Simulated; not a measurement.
# EuZn2Sb2: the cost of one run

Method: DFT PBE+U, scalar-relativistic, plane waves, PAW.

## 1. The starting structure

The structure is trigonal, space group P-3m1 (No. 164). The conventional cell has a = 4.485 Å, b = 4.485 Å, c = 7.593 Å, α = 90.00°, β = 90.00°, γ = 120.00°. Eu (site symmetry -3m) has 6 Sb at 3.28 Å as nearest neighbours. Zn (site symmetry 3m) has 4 Sb at 2.70 to 2.79 Å as nearest neighbours. Around Sb (site symmetry 3m) lie 4 Zn at 2.70 to 2.79 Å.

Coordinates:

```
CELL_PARAMETERS angstrom
4.48500 0.00000 0.00000
-2.24250 3.88412 0.00000
0.00000 0.00000 7.59300
ATOMIC_POSITIONS crystal
Eu 0.00000 0.00000 0.00000
Zn 0.33333 0.66667 0.63300
Zn 0.66667 0.33333 0.36700
Sb 0.33333 0.66667 0.26500
Sb 0.66667 0.33333 0.73500
```

## 2. Relaxing cell and atoms: EuZn2Sb2, moments +

Contents of input.yaml:

```yaml
crystal:
  lattice:
    - [4.485, 0.0, 0.0]
    - [-2.2425, 3.884123936, 0.0]
    - [0.0, 0.0, 7.593]
  atoms:
    - { symbol: Eu, position: [0.0, 0.0, 0.0], spin: 7.0 }
    - { symbol: Zn, position: [0.3333333333, 0.6666666667, 0.633] }
    - { symbol: Zn, position: [0.6666666667, 0.3333333333, 0.367] }
    - { symbol: Sb, position: [0.3333333333, 0.6666666667, 0.265] }
    - { symbol: Sb, position: [0.6666666667, 0.3333333333, 0.735] }
magnetization:
  spin_polarized: true
scf:
  occupations: { method: gaussian, width: 0.05 }
output:
  forces: true
  stress: true
  eigenvalues: true
  populations: true
  write_density: true
  write_potential: true
  elf: true
  volumetric_format: npy
kpoints:
  mp_grid: { grid: [9, 9, 6] }
hamiltonian:
  xc: pbe
  hubbard: [{ species: Eu, l: f, u_eff: 6 }]
relax:
  f_tol: 0.005
  max_steps: 60
  cell: { stress_tol: 0.03 }
```

Command:

```
$ dft run input.yaml --threads 2 --pin off --max-ram 6144MiB --backend cpu --events-out ev --progress --plain --runs-dir out
```

What time and memory should one allow on 2 threads of Arm Neoverse V2, shared host?

About 4.5 min, with a peak of 1.2 GiB.
